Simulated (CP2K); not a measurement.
# CHF3O3S (triflic acid) at PM6

What is the vertical ionisation energy of CHF3O3S (triflic acid) at PM6? 

The calculation is run with CP2K 2026.2.

4 further runs of the same task are left out: 4 set aside as unsound or not needed.

### Step 1. The system as given

CHF3O3S has 9 atoms, charge 0, and is taken as a singlet. SMILES: `O=S(=O)(O)C(F)(F)F`. The shape is that of a PBE0-D4/def2-TZVP optimisation. This is one conformer, not always the lowest.

Bond lengths: O1–S2 1.422 Å, S2–O3 1.414 Å, S2–O4 1.577 Å, S2–C5 1.848 Å, C5–F6 1.327 Å, C5–F7 1.320 Å, C5–F8 1.319 Å, O4–H9 0.968 Å. Some angles: O1–S2–O3 123.8°, O1–S2–O4 109.3°, O1–S2–C5 106.8°, O3–S2–O4 107.4°, O3–S2–C5 107.2°, O4–S2–C5 99.5°, S2–C5–F6 109.4°, S2–C5–F7 108.8°, S2–C5–F8 110.4°, F6–C5–F7 109.4°.

### Step 2. The energy at PM6

Input file run.inp:

```
&GLOBAL
    PROJECT run
    RUN_TYPE ENERGY
    PRINT_LEVEL MEDIUM
&END

&FORCE_EVAL
    METHOD QS
    &DFT
        CHARGE 0
        MULTIPLICITY 1
        ! Quickstep
        &QS
            METHOD PM6
            EPS_DEFAULT 1.0E-10
            &SE
                &COULOMB
                    CUTOFF [angstrom] 50
                    RC_RANGE [angstrom] 0
                &END
                &EXCHANGE
                    CUTOFF [angstrom] 50
                    RC_RANGE [angstrom] 0
                &END
            &END
        &END
        &POISSON
            PERIODIC NONE
            POISSON_SOLVER ANALYTIC
        &END
        &SCF
            SCF_GUESS ATOMIC
            EPS_SCF 1.0E-07
            MAX_SCF 50
            &OT ON
                MINIMIZER DIIS
                PRECONDITIONER FULL_SINGLE_INVERSE
            &END
            &OUTER_SCF
                EPS_SCF 1.0E-07
                MAX_SCF 5
            &END
        &END
        ! extra output
        &PRINT
            &MOMENTS
                PERIODIC F
                REFERENCE COM
                MAX_MOMENT 1
            &END
            &MO_CUBES
                NLUMO 3
                NHOMO -1
                WRITE_CUBE F
            &END
            &HIRSHFELD OFF
            &END
        &END
    &END
    &SUBSYS
        &CELL
            ABC [angstrom] 14.6 15.6 15.5
            PERIODIC NONE
        &END
        &COORD
            O      1.462890    -0.581870     0.985740
            S      0.298500    -0.778940     0.194370
            O      0.144480    -1.837650    -0.729970
            O     -0.972740    -0.777950     1.128120
            C      0.003130     0.796730    -0.725230
            F     -0.076560     1.801740     0.138180
            F      1.014380     1.004120    -1.547510
            F     -1.120920     0.723830    -1.412290
            H     -0.753170    -0.350000     1.968590
        &END
        &TOPOLOGY
            &CENTER_COORDINATES
            &END
        &END
    &END
&END
```

Run with:

```sh
OMP_NUM_THREADS=1 cp2k.psmp -i run.inp > run.out 2>&1
```

What it wrote:

```text
CP2K| version string:                                       CP2K version 2026.2
[...]
 GLOBAL| Method name                                                        CP2K
[...]
 GLOBAL| Run type                                                         ENERGY
[...]
                             - Atoms:                                          9
[...]
                             - Spherical basis functions:                     38
[...]
 Number of electrons:                                                         50
[...]
     1 OT DIIS     0.80E-01    0.0     0.24218766       -87.6063032123 -8.76E+01
[...]
    20 OT DIIS     0.80E-01    0.0     0.00000008       -95.4892451556 -2.61E-12
  *** SCF run converged in    20 steps ***
  Core-core repulsion energy [eV]:                           5918.50448827515538
  Core Hamiltonian energy [eV]:                             -4371.61936679428709
  Two-electron integral energy [eV]:                        -8290.55925116736944
  Electronic energy [eV]:                                   -8516.89899237797181
  Total energy [eV]:                                        -2598.39450410281643
  Atomic reference energy [eV]:                              2586.80079839161408
  Heat of formation [kcal/mol]:                              -267.35722628480994
[...]
 SE_DIPOLE| Moment [Debye]          1.22410279      -1.46106645      -1.88405718
 SE_DIPOLE| Derivative [a.u.]       0.00000000       0.00000000       0.00000000
 *** WARNING in qs_scf_post_se.F:140 :: Printing of MO cube files not ***
 *** implemented for Semi-Empirical method.                           ***
 ENERGY| Total FORCE_EVAL ( QS ) energy [hartree]            -95.489245155635871
[...]
```

Run time: 2.3 s. Hardware: 1 thread of Intel Xeon at 2.70GHz, shared host; peak memory 0.33 GiB.

### Step 3. The doublet cation

Input file calc.inp:

```
&GLOBAL
    PROJECT_NAME calc
    RUN_TYPE ENERGY
    PRINT_LEVEL MEDIUM
&END
&FORCE_EVAL
    METHOD Quickstep
    &DFT
        CHARGE 1
        MULTIPLICITY 2
        SPIN_POLARIZED T
        &QS
            METHOD PM6
            EPS_DEFAULT 1.0E-10
            &SE
                &COULOMB
                    CUTOFF [angstrom] 50
                    RC_RANGE [angstrom] 0
                &END
                &EXCHANGE
                    CUTOFF [angstrom] 50
                    RC_RANGE [angstrom] 0
                &END
            &END
        &END
        &POISSON
            PERIODIC NONE
            POISSON_SOLVER ANALYTIC
        &END
        &SCF
            SCF_GUESS ATOMIC
            EPS_SCF 1.0E-07
            MAX_SCF 50
            &OT ON
                MINIMIZER DIIS
                PRECONDITIONER FULL_SINGLE_INVERSE
            &END
            &OUTER_SCF
                EPS_SCF 1.0E-07
                MAX_SCF 5
            &END
        &END
        &PRINT
            &MOMENTS
                PERIODIC F
                REFERENCE COM
                MAX_MOMENT 1
            &END
            &MO_CUBES
                NLUMO 3
                NHOMO -1
                WRITE_CUBE F
            &END
            &HIRSHFELD OFF
            &END
        &END
    &END
    &SUBSYS
        &CELL
            ABC [angstrom] 14.6 15.6 15.5
            PERIODIC NONE
        &END
        &COORD
            O      1.462890    -0.581870     0.985740
            S      0.298500    -0.778940     0.194370
            O      0.144480    -1.837650    -0.729970
            O     -0.972740    -0.777950     1.128120
            C      0.003130     0.796730    -0.725230
            F     -0.076560     1.801740     0.138180
            F      1.014380     1.004120    -1.547510
            F     -1.120920     0.723830    -1.412290
            H     -0.753170    -0.350000     1.968590
        &END
        &TOPOLOGY
            &CENTER_COORDINATES
            &END
        &END
    &END
&END
```

Run with:

```sh
OMP_NUM_THREADS=1 cp2k.psmp -i calc.inp > calc.out 2>&1
```

What it wrote:

```text
CP2K| version string:                                       CP2K version 2026.2
[...]
 GLOBAL| Method name                                                        CP2K
[...]
 GLOBAL| Run type                                                         ENERGY
[...]
                             - Atoms:                                          9
[...]
                             - Spherical basis functions:                     38
[...]
 Number of electrons:                                                         25
[...]
     1 OT DIIS     0.80E-01    0.0     0.12725551       -87.0246395975 -8.70E+01
[...]
    50 OT DIIS     0.80E-01    0.0     0.00000010       -95.0532900015 -1.10E-11
  *** SCF run converged in    50 steps ***
  Core-core repulsion energy [eV]:                           5918.50448827515538
  Core Hamiltonian energy [eV]:                             -4289.57147533752868
  Two-electron integral energy [eV]:                        -8430.92914799588470
  Electronic energy [eV]:                                   -8505.03604933547103
  Total energy [eV]:                                        -2586.53156106031565
  Atomic reference energy [eV]:                              2586.80079839161408
  Heat of formation [kcal/mol]:                                 6.20876084845159
[...]
 SE_DIPOLE| Moment [Debye]          0.87474404       0.19139924      -1.33479563
 SE_DIPOLE| Derivative [a.u.]       0.00000000       0.00000000       0.00000000
 *** WARNING in qs_scf_post_se.F:140 :: Printing of MO cube files not ***
 *** implemented for Semi-Empirical method.                           ***
 ENERGY| Total FORCE_EVAL ( QS ) energy [hartree]            -95.053290001534350
[...]
```

Wall time 4.5 s (1 thread of Intel Xeon at 2.70GHz, shared host); peak memory 0.33 GiB.

### Step 4. Summary of results

At PM6:

| quantity | value |
| --- | --- |
| singlet CHF3O3S: total energy | -95.48925 Eh |
| singlet CHF3O3S: dipole moment | 2.68 D |
| singlet CHF3O3S: heat of formation | -267.4 kcal/mol |
| doublet cation: total energy | -95.05329 Eh |
| doublet cation: heat of formation | 6.2 kcal/mol |
| vertical ionisation energy (to the doublet cation) | 11.863 eV |

In words: Removing an electron at fixed nuclei costs 11.86 eV (274 kcal/mol).
